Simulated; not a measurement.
This script for the program through its Python package starts 5 runs on C2H6F2Ge, SMILES C[C](F)(F)[GeH3]. What input does the engine get in each?

Script `methods.py`:
```python
"""C2H6F2Ge at several levels of theory."""

from pathlib import Path

import dft as az
from ase import Atoms
import numpy as np

atoms = Atoms(["C", "C", "F", "F", "Ge", "H", "H", "H", "H", "H", "H"], positions=[
    (-0.2179, -1.2667, 0.6863),
    (0.5039, -0.4008, -0.3465),
    (0.3259, -0.9543, -1.6158),
    (1.9231, -0.3748, -0.0143),
    (-0.1559, 1.4268, -0.3966),
    (-0.1479, -0.7704, 1.6882),
    (0.1462, -2.2609, 0.6904),
    (-1.3066, -1.2274, 0.4044),
    (0.019, 2.0869, 1.0661),
    (0.6449, 2.2551, -1.3991),
    (-1.6694, 1.4295, -0.7426),
])
mol = az.Crystal.molecule_from_ase(atoms)

setup = mol.calculation().basis(gaussian="def2-SVP").accuracy("medium")

print("functional    E (Ha)        dipole (D)   HOMO (eV)  LUMO (eV)")
for name in ["r2scan0", "blyp", "cam_b3lyp", "r2scan", "b3lyp"]:
    rep = setup.functional(name).forces().orbitals().run(threads=1, pin="off", runs_dir="runs").report
    lines = Path(rep["orbitals_path"]).read_text().splitlines()
    field_of = lambda key: [line.split("=")[1].strip() for line in lines if line.startswith(key)]
    orbitals = [(27.211386 * float(e), s, float(n)) for e, s, n in zip(field_of("Ene="), field_of("Spin="), field_of("Occup="))]
    homo = max(e for e, _, n in orbitals if n > 0.5)
    lumo = min(e for e, _, n in orbitals if n < 0.5)
    dipole = 4.803205 * np.linalg.norm(rep["charge_distribution"]["dipole_moment_e_ang"])
    print(f"{name:10s} {rep['free_energy_ev'] / 27.211386246:14.6f} {dipole:9.3f} {homo:11.3f} {lumo:10.3f}")
```

Run 1:
```yaml
crystal:
  periodic: [false, false, false]
  atoms:
    - { symbol: C, position_ang: [-0.2179, -1.2667, 0.6863] }
    - { symbol: C, position_ang: [0.5039, -0.4008, -0.3465] }
    - { symbol: F, position_ang: [0.3259, -0.9543, -1.6158] }
    - { symbol: F, position_ang: [1.9231, -0.3748, -0.0143] }
    - { symbol: Ge, position_ang: [-0.1559, 1.4268, -0.3966] }
    - { symbol: H, position_ang: [-0.1479, -0.7704, 1.6882] }
    - { symbol: H, position_ang: [0.1462, -2.2609, 0.6904] }
    - { symbol: H, position_ang: [-1.3066, -1.2274, 0.4044] }
    - { symbol: H, position_ang: [0.019, 2.0869, 1.0661] }
    - { symbol: H, position_ang: [0.6449, 2.2551, -1.3991] }
    - { symbol: H, position_ang: [-1.6694, 1.4295, -0.7426] }
accuracy: medium
basis:
  gaussian:
    orbitals: def2-SVP
hamiltonian:
  xc: r2scan0
output:
  orbitals: {}
  forces: true
```

Run 2, against run 1:
```diff
-  xc: r2scan0
+  xc: blyp
```

Run 3, against run 1:
```diff
-  xc: r2scan0
+  xc: cam_b3lyp
```

Run 4, against run 1:
```diff
-  xc: r2scan0
+  xc: r2scan
```

Run 5, against run 1:
```diff
-  xc: r2scan0
+  xc: b3lyp
```

`python methods.py` gives:
```text
functional    E (Ha)        dipole (D)   HOMO (eV)  LUMO (eV)
r2scan0      -2355.817845     2.144      -8.867      1.029
blyp         -2355.995843     1.773      -6.865      0.135
cam_b3lyp    -2356.037820     2.050      -9.972      1.824
r2scan       -2355.873698     1.980      -7.401      0.351
b3lyp        -2356.059631     1.977      -8.328      0.604
```

Reading the output:
- These settings explore the input space; basis and method may be short of convergence.
- The geometry is a force-field or estimated start, not a minimum of this method, and the basis set is short of its limit. A lower total doesn't mark the better method: functionals have no common bound, and MP2 and coupled cluster aren't variational.
- b3lyp holds the VWN-RPA fit, as in Gaussian; the form of ORCA and Turbomole is b3lyp5.
- Levels such as HOMO and LUMO are orbital energies: with these approximate functionals they aren't the ionisation energy and electron affinity, and their gap isn't the fundamental gap.
- Hardware and time: 19 s on 1 thread of Intel(R) Xeon(R) 6975P-C (Granite Rapids) (shared host), peak memory 0.41 GiB.

(Lines on the test bed's own set-up are left out of the output.)
